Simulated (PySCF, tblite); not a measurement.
# C₄H₅BCl₂O₂: geometry, infrared bands and NMR shifts

What infrared bands and NMR shifts should C₄H₅BCl₂O₂ (`C#C[C@@H](B(O)O)C(Cl)Cl`) show?

Programs: tblite 0.8.0 and PySCF 2.14.0, with density-fitted response routines of our own. Each step states its level of theory. These are calculated values for one molecule in the gas phase, unless marked as measured. Atoms count from 0, in the outputs and in this text.

## Step 1: The molecule as given

14 atoms, charge 0, multiplicity 1; geometry from: force field or distance geometry start.

Bonds of the start (Å): C0–C1 1.22, C1–C2 1.46, C2–B3 1.56, B3–O4 1.46, B3–O5 1.47, C2–C6 1.50, C6–Cl7 1.79, C6–Cl8 1.79, C0–H9 1.07, C2–H10 1.14, O4–H11 0.98, O5–H12 1.00, C6–H13 1.10.

## Step 2: Optimising the geometry with GFN2-xTB

Job settings and geometry (Å):

```
{"job": {"kind": "relax", "xc": "GFN2-xTB", "basis": "xTB"}, "charge": 0, "multiplicity": 1}
C      1.765700     1.853800    -0.306900
C      0.802300     1.103800    -0.341700
C     -0.328300     0.180900    -0.384900
B      0.173500    -1.277500    -0.176500
O     -0.349500    -2.242300     0.783900
O      1.099800    -1.795700    -1.199400
C     -1.389900     0.639900     0.564400
Cl    -1.865700     2.294400     0.064400
Cl    -2.877900    -0.351600     0.413300
H      2.582700     2.537000    -0.282300
H     -0.809100     0.246600    -1.415100
H      0.258700    -2.426100     1.536300
H      1.994400    -1.469300    -0.893000
H     -1.057400     0.705600     1.615400
```

On the command line:

```
> OMP_NUM_THREADS=1 python probes_run.py task.json out
```

One launch serves the whole session: the jobs run in the order shown.

Log:

```text
step      E/eV     max force
  0    -803.65965    3.917
  1    -803.97985    6.193
  2    -804.04071    4.749
  3    -804.26597    0.960
  4    -804.31010    0.771
  5    -804.42738    1.873
  6    -804.57430    2.592
  7    -804.69562    1.534
  8    -804.86958    0.887
  9    -804.93857    1.376
 10    -804.95935    2.598
 11    -805.04421    0.975
 12    -805.08953    0.599
 13    -805.12345    0.461
 14    -805.17473    0.696
 15    -805.19300    0.454
 16    -805.22667    0.321
 17    -805.24195    0.338
 18    -805.25120    0.249
 19    -805.25945    0.254
 20    -805.26611    0.211
 21    -805.27364    0.182
 22    -805.27700    0.177
 23    -805.28080    0.151
 24    -805.28280    0.123
 25    -805.28463    0.137
 26    -805.28594    0.088
 27    -805.28689    0.090
 28    -805.28762    0.082
 29    -805.28848    0.105
 30    -805.28962    0.116
 31    -805.29079    0.100
 32    -805.29156    0.074
 33    -805.29194    0.051
 34    -805.29218    0.050
 35    -805.29244    0.048
 36    -805.29275    0.063
 37    -805.29307    0.054
 38    -805.29339    0.047
 39    -805.29368    0.049
 40    -805.29393    0.050
 41    -805.29413    0.044
 42    -805.29428    0.032
 43    -805.29440    0.031
 44    -805.29454    0.038
 45    -805.29470    0.046
 46    -805.29486    0.042
 47    -805.29496    0.026
 48    -805.29501    0.014
 49    -805.29504    0.014
 50    -805.29508    0.017
 51    -805.29512    0.019
 52    -805.29517    0.020
 53    -805.29523    0.024
 54    -805.29531    0.033
 55    -805.29543    0.043
 56    -805.29559    0.045
 57    -805.29577    0.037
 58    -805.29597    0.041
 59    -805.29622    0.043
 60    -805.29656    0.071
 61    -805.29701    0.087
 62    -805.29744    0.070
 63    -805.29775    0.045
 64    -805.29797    0.047
 65    -805.29820    0.047
 66    -805.29855    0.067
 67    -805.29896    0.060
 68    -805.29922    0.037
 69    -805.29935    0.029
 70    -805.29944    0.026
 71    -805.29956    0.028
 72    -805.29973    0.030
 73    -805.29987    0.022
 74    -805.29995    0.021
 75    -805.30001    0.022
 76    -805.30012    0.030
 77    -805.30032    0.049
 78    -805.30062    0.059
 79    -805.30090    0.046
 80    -805.30108    0.041
 81    -805.30129    0.045
 82    -805.30156    0.052
 83    -805.30204    0.070
 84    -805.30298    0.097
 85    -805.30399    0.114
 86    -805.30460    0.059
 87    -805.30497    0.080
 88    -805.30517    0.050
 89    -805.30536    0.048
 90    -805.30559    0.048
 91    -805.30575    0.027
 92    -805.30586    0.027
 93    -805.30598    0.026
 94    -805.30607    0.032
 95    -805.30620    0.035
 96    -805.30635    0.031
 97    -805.30650    0.031
 98    -805.30661    0.035
 99    -805.30671    0.047
100    -805.30681    0.046
101    -805.30695    0.061
102    -805.30716    0.052
103    -805.30743    0.058
104    -805.30768    0.040
105    -805.30775    0.059
106    -805.30784    0.041
107    -805.30788    0.065
108    -805.30790    0.017
109    -805.30792    0.017
110    -805.30793    0.015
111    -805.30798    0.016
112    -805.30805    0.022
113    -805.30813    0.021
114    -805.30819    0.019
115    -805.30822    0.018
116    -805.30824    0.017
117    -805.30827    0.014
118    -805.30831    0.015
119    -805.30834    0.011
120    -805.30836    0.006
```

Step by step: (not every step is listed)

| step | energy from step 0 (eV) | largest force (eV/Å) |
| --- | --- | --- |
| 0 | 0.0000 | 3.9171 |
| 1 | -0.3202 | 6.1935 |
| 2 | -0.3811 | 4.7494 |
| 3 | -0.6063 | 0.9598 |
| 4 | -0.6504 | 0.7713 |
| 5 | -0.7677 | 1.8732 |
| 6 | -0.9146 | 2.5922 |
| 7 | -1.0360 | 1.5336 |
| 8 | -1.2099 | 0.8873 |
| 18 | -1.5915 | 0.2493 |
| 28 | -1.6280 | 0.0823 |
| 38 | -1.6337 | 0.0468 |
| 48 | -1.6354 | 0.0144 |
| 58 | -1.6363 | 0.0405 |
| 68 | -1.6396 | 0.0371 |
| 78 | -1.6410 | 0.0594 |
| 88 | -1.6455 | 0.0497 |
| 98 | -1.6470 | 0.0345 |
| 108 | -1.6482 | 0.0172 |
| 115 | -1.6486 | 0.0181 |
| 116 | -1.6486 | 0.0173 |
| 117 | -1.6486 | 0.0145 |
| 118 | -1.6487 | 0.0153 |
| 119 | -1.6487 | 0.0114 |
| 120 | -1.6487 | 0.0064 |

Close pairs (by a distance rule), those that changed most:

```csv
bond,before (Å),after (Å),change (Å)
B3–O5,1.474,1.350,-0.124
B3–O4,1.458,1.340,-0.118
C2–B3,1.556,1.630,+0.074
O5–H12,1.000,0.956,-0.045
C2–H10,1.139,1.097,-0.042
O4–H11,0.985,0.959,-0.026
C2–C6,1.496,1.522,+0.026
C0–C1,1.221,1.197,-0.025
```

The next job starts from the end point, and lists it.

## Step 3: Infrared spectrum with GFN2-xTB

Job settings and geometry (Å):

```
{"job": {"kind": "ir", "xc": "GFN2-xTB", "basis": "xTB"}, "charge": 0, "multiplicity": 1}
C      1.779262     1.911821    -0.072686
C      0.860110     1.163427    -0.237596
C     -0.233231     0.224204    -0.428119
B      0.297627    -1.258707    -0.008436
O      0.092586    -1.659993     1.253569
O      0.965189    -2.060835    -0.865550
C     -1.428190     0.648318     0.413919
Cl    -1.950213     2.305286     0.016105
Cl    -2.784758    -0.461789     0.136755
H      2.572575     2.584431     0.062067
H     -0.527322     0.253604    -1.484355
H      0.436645    -2.529005     1.466195
H      1.118957    -1.745236    -1.754230
H     -1.199917     0.624003     1.480195
```

Log:

```text
mode    cm-1     km/mol
  1      26.7      1.62
  2      48.4      0.50
  3      92.3      0.05
  4      98.4      0.01
  5     141.7      1.91
  6     221.4      3.04
  7     243.9      2.68
  8     306.0      4.17
  9     327.7      3.08
 10     363.6      0.15
 11     437.3      3.35
 12     449.5     15.70
 13     542.2     67.74
 14     555.2     19.12
 15     634.2    207.70
 16     636.2     93.05
 17     658.9     18.23
 18     688.0      5.02
 19     733.6      4.28
 20     785.6      7.83
 21     934.3    180.80
 22     954.4    154.69
 23    1009.6      9.82
 24    1070.5      8.42
 25    1134.5     26.31
 26    1158.7     57.81
 27    1177.5     14.18
 28    1223.5    455.86
 29    1275.4     19.69
 30    1334.2    358.49
 31    2287.0     13.65
 32    2915.9     19.74
 33    2963.1      0.37
 34    3399.0     10.03
 35    3604.4     29.32
 36    3650.2     25.06
```

The strongest bands and the atoms that carry them (share of the mass-weighted mode):

| cm⁻¹ | km/mol | atoms |
| --- | --- | --- |
| 542 | 67.7 | H12 76 %, B3 14 % |
| 634 | 207.7 | H11 50 %, H9 25 % |
| 636 | 93.0 | H9 49 %, H11 18 %, B3 10 % |
| 934 | 180.8 | H12 62 %, H11 21 %, O5 11 % |
| 954 | 154.7 | H11 45 %, O4 27 %, H12 15 %, O5 10 % |
| 1159 | 57.8 | H13 91 % |
| 1224 | 455.9 | B3 58 %, O5 14 %, H11 11 % |
| 1334 | 358.5 | B3 67 %, O4 15 % |

## Step 4: Nuclear shieldings: PBE0/pcSseg-1

The job, as its differences from that of step 3:

```diff
@@ -1,2 +1,2 @@
-{"job": {"kind": "ir", "xc": "GFN2-xTB", "basis": "xTB"}, "charge": 0, "multiplicity": 1}
+{"job": {"kind": "nmr", "xc": "PBE0", "basis": "pcSseg-1"}, "charge": 0, "multiplicity": 1}
 C      1.779262     1.911821    -0.072686
```

With the program's defaults for keys left out, this is: GIAO PBE0/pcSseg-1 NMR shielding, non-relativistic, gas phase.

Log:

```text
coarse grid: 13952 points
cycle   1  E = -1250.1798161108  dE =  1.391e+00  |g| = 9.399e-01  |ddm| = 3.702e+00
cycle   2  E = -1250.0113904731  dE =  1.684e-01  |g| = 1.340e+00  |ddm| = 1.796e+00
cycle   3  E = -1250.3436212078  dE = -3.322e-01  |g| = 1.695e-01  |ddm| = 1.187e+00
cycle   4  E = -1250.3486413440  dE = -5.020e-03  |g| = 9.865e-02  |ddm| = 2.379e-01
cycle   5  E = -1250.3508835389  dE = -2.242e-03  |g| = 2.303e-02  |ddm| = 8.158e-02
cycle   6  E = -1250.3510013320  dE = -1.178e-04  |g| = 6.220e-03  |ddm| = 2.709e-02
cycle   7  E = -1250.3510096755  dE = -8.344e-06  |g| = 2.007e-03  |ddm| = 7.284e-03
final grid: 128808 points
cycle   8  E = -1250.4218552375  dE = -5.071e-05  |g| = 8.800e-03  |ddm| = 4.387e-02
cycle   9  E = -1250.4218366906  dE =  1.855e-05  |g| = 1.258e-02  |ddm| = 1.996e-02
cycle  10  E = -1250.4218705113  dE = -3.382e-05  |g| = 1.799e-03  |ddm| = 1.297e-02
cycle  11  E = -1250.4218710228  dE = -5.116e-07  |g| = 8.892e-04  |ddm| = 2.147e-03
cycle  12  E = -1250.4218712093  dE = -1.865e-07  |g| = 1.439e-04  |ddm| = 6.701e-04
cycle  13  E = -1250.4218712136  dE = -4.313e-09  |g| = 5.656e-05  |ddm| = 1.423e-04
cycle  14  E = -1250.4218712142  dE = -6.066e-10  |g| = 1.240e-05  |ddm| = 4.277e-05
converged SCF energy = -1250.4218712142

GIAO shielding tensors (ppm)
atom      isotropic    diamagn.    paramagn.     s11        s22        s33       span
  0 C      106.766     258.408    -151.642     31.925     40.392    247.980    216.055
  1 C      102.432     260.101    -157.668      3.246      9.502    294.549    291.303
  2 C      147.386     249.665    -102.279    126.790    145.162    170.205     43.414
  3 B       75.729     191.435    -115.706     62.228     71.482     93.477     31.248
  4 O      221.038     386.031    -164.993    122.209    257.447    283.457    161.248
  5 O      209.090     385.038    -175.948    100.330    260.916    266.023    165.694
  6 C       99.792     241.598    -141.806     59.460    115.773    124.144     64.684
  7 Cl     668.573    1144.550    -475.977    409.340    588.482   1007.897    598.557
  8 Cl     664.433    1144.957    -480.523    385.285    601.345   1006.670    621.384
  9 H       30.063      34.239      -4.176     24.634     24.888     40.668     16.034
 10 H       29.209      28.964       0.245     26.615     29.494     31.519      4.905
 11 H       27.373      28.443      -1.071     21.233     22.491     38.394     17.162
 12 H       27.391      30.917      -3.526     21.397     24.547     36.230     14.833
 13 H       25.634      27.143      -1.509     22.364     25.414     29.124      6.759
```

It took 60 s on 1 thread of Arm Neoverse N1, shared host; peak memory 0.85 GiB.

Shifts follow as δ = σ(reference) − σ, with reference shieldings (ppm) from runs at the same level and on the same kind of geometry: ¹H TMS 31.72, ¹³C TMS 186.9, ¹⁷O H2O 336.1, ¹¹B BF3·OEt2 100.1, ³⁵Cl HCl 950. The references are single molecules in the gas phase, so shifts against H2O, NH3, PH3, H3PO4 or CFCl3 are not on the usual liquid scales and can be off by tens of ppm. Atoms listed in one row are averaged.

| atoms | environment | σ (ppm) | δ (ppm) | δ scaled to CDCl3 |
| --- | --- | --- | --- | --- |
| C6 | sp3 CH bonded to 2 Cl | 99.8 | 87.1 | 83.1 |
| C1 | alkyne carbon | 102.4 | 84.5 | 80.5 |
| C0 | terminal alkyne carbon | 106.8 | 80.2 | 76.3 |
| C2 | propargylic sp3 CH bonded to B | 147.4 | 39.5 | 36.7 |
| H13 | hydrogen on an sp3 CH bonded to 2 Cl | 25.63 | 6.08 | 5.84 |
| H11, H12 | hydrogen on an oxygen bonded to B | 27.38 | 4.34 | – |
| H10 | hydrogen on a propargylic sp3 CH bonded to B | 29.21 | 2.51 | 2.47 |
| H9 | hydrogen on a terminal alkyne carbon | 30.06 | 1.65 | 1.66 |
| B3 | boron bonded to C, 2 O | 75.7 | 24.3 | – |
| O4, O5 | oxygen bonded to B, H | 215.1 | 121.0 | – |
| Cl8 | chlorine bonded to C | 664 | 285 | – |
| Cl7 | chlorine bonded to C | 669 | 281 | – |

The scaled column applies a straight-line fit of computed shieldings to shifts measured in CDCl3, with any fitted terms for Cl, Br or S neighbours (root-mean-square error 0.16 ppm for H, 1.9 ppm for C).

Charges from the same density, by scheme (e):

```
 atoms  Mulliken    IAO  Hirshfeld  ESP fit
    C0     -0.42  -0.24      -0.11    -0.42
    C1      0.28  -0.03      -0.05    -0.01
    C2     -0.36  -0.29      -0.10     0.01
    B3      0.66   0.53       0.25     0.61
O4, O5     -0.40  -0.54      -0.25    -0.66
    C6     -0.18  -0.08       0.04    -0.57
   Cl7     -0.05  -0.07      -0.06     0.00
   Cl8     -0.06  -0.07      -0.05    -0.01
```

Mayer bond orders: C0–C1 2.50, C1–C2 1.04, C2–B3 0.81, B3–O4 1.26, B3–O5 1.25, C2–C6 0.96, C6–Cl7 1.02, C6–Cl8 1.02.

## Step 5: What came out

| quantity | value |
| --- | --- |
| strongest single infrared mode (GFN2-xTB) | 1224 cm⁻¹, 456 km/mol |
| zero-point energy (GFN2-xTB) | 54.4 kcal/mol |
| ¹³C shifts against TMS (PBE0/pcSseg-1) | 87.1, 84.5, 80.2, 39.5 ppm |
| ¹H shifts against TMS (PBE0/pcSseg-1, means over atoms taken as alike) | 6.08, 4.34, 2.51, 1.65 ppm |
| ¹¹B shifts against BF3·OEt2 (PBE0/pcSseg-1) | 24.3 ppm |
| ¹⁷O shifts against H2O (PBE0/pcSseg-1, means over atoms taken as alike) | 121.0 ppm |
| ³⁵Cl shifts against HCl (PBE0/pcSseg-1) | 285, 281 ppm |

What this shows: Over 120 steps the energy fell by 1.649 eV; of the close pairs, B3–O5 changed most, 1.474 to 1.350 Å. All 36 modes are real, so the xTB geometry is a minimum. The strongest single mode, at 1224 cm⁻¹, moves mainly B3. Unscaled tight-binding wavenumbers are off by several per cent, some by more. Its intensities can rank the bands wrongly. C6 stands next to heavy halogen, whose spin-orbit shielding this run leaves out, so the computed shift lies too far downfield, most of all for carbon beside Br or I. H13 (hydrogen on an sp3 CH bonded to 2 Cl) lies farthest downfield among hydrogen, at 6.08 ppm; its carbon carries Cl, hence the downfield position.
